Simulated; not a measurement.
Consider vertical energies of changing the electron count of CH6FPSSi, SMILES CS[SiH](F)P (Python API).

Script `ch6fpssi.py`:
```python
"""Removing and adding an electron on CH6FPSSi at fixed geometry."""

import dft as az


def single_point(molecule, charge=0, unpaired=0):
    calc = molecule.calculation().basis(gaussian="def2-SVPD").functional("CAM-B3LYP")
    if charge:
        calc = calc.charge(charge)
    if unpaired:
        calc = calc.spin("collinear", total=unpaired)
    return calc.run().report["free_energy_ev"]

geometry_ang = [
    ("C", (-1.354, 0.5856, 1.6921)),
    ("S", (0.2686, 0.8939, 1.0626)),
    ("Si", (0.1956, -0.0535, -0.8648)),
    ("F", (-0.2761, -1.5259, -0.6676)),
    ("P", (2.284, -0.1928, -1.6584)),
    ("H", (-2.1395, 1.1088, 1.0161)),
    ("H", (-1.5908, -0.4357, 1.7767)),
    ("H", (-1.4583, 1.1035, 2.6631)),
    ("H", (-0.6467, 0.7244, -1.7267)),
    ("H", (2.0239, -1.1584, -2.6074)),
    ("H", (2.7587, -1.1069, -0.665)),
]
geometry = az.Crystal.molecule()
for symbol, xyz in geometry_ang:
    geometry = geometry.atom(symbol, xyz)

# total-energy differences at one geometry
parent = single_point(geometry, 0, 0)
cation = single_point(geometry, 1, 1)
print(f"E(N)   = {parent:.5f} eV")
print(f"E(N-1) = {cation:.5f} eV  (1 unpaired)")
print(f"vertical ionisation energy {cation - parent:.3f} eV")
anion = single_point(geometry, -1, 1)
print(f"E(N+1) = {anion:.5f} eV  (1 unpaired)")
print(f"vertical electron affinity {parent - anion:.3f} eV" + ("" if anion < parent else " (unbound in this basis)"))
print(f"fundamental gap IP - EA = {cation + anion - 2 * parent:.3f} eV")
```

What does it cost to change the electron count at this fixed geometry?

At this unrelaxed geometry removing an electron costs 9.13 eV and an added one is unbound in this basis (by 1.27 eV).

The output:

`python ch6fpssi.py` gives:
```text
E(N)   = -31843.48563 eV
E(N-1) = -31834.35688 eV  (1 unpaired)
vertical ionisation energy 9.129 eV
E(N+1) = -31842.21270 eV  (1 unpaired)
vertical electron affinity -1.273 eV (unbound in this basis)
fundamental gap IP - EA = 10.402 eV
```

These settings explore the input space; basis and method may be short of convergence. The geometry is a force-field or estimated start, not a minimum of this method, and the basis set is short of its limit. All parts are taken at fixed geometry, without zero-point energy. At an unrelaxed start these energies can be a whole eV from those at the minimum, and a small affinity can change sign. A negative electron affinity means that the anion is unbound here; its size hangs on the basis and tends to about zero as the basis grows, and so does its part in any gap built on it. Run time: 100 s on 1 thread of Arm Neoverse V1 (shared host), peak memory 0.91 GiB.
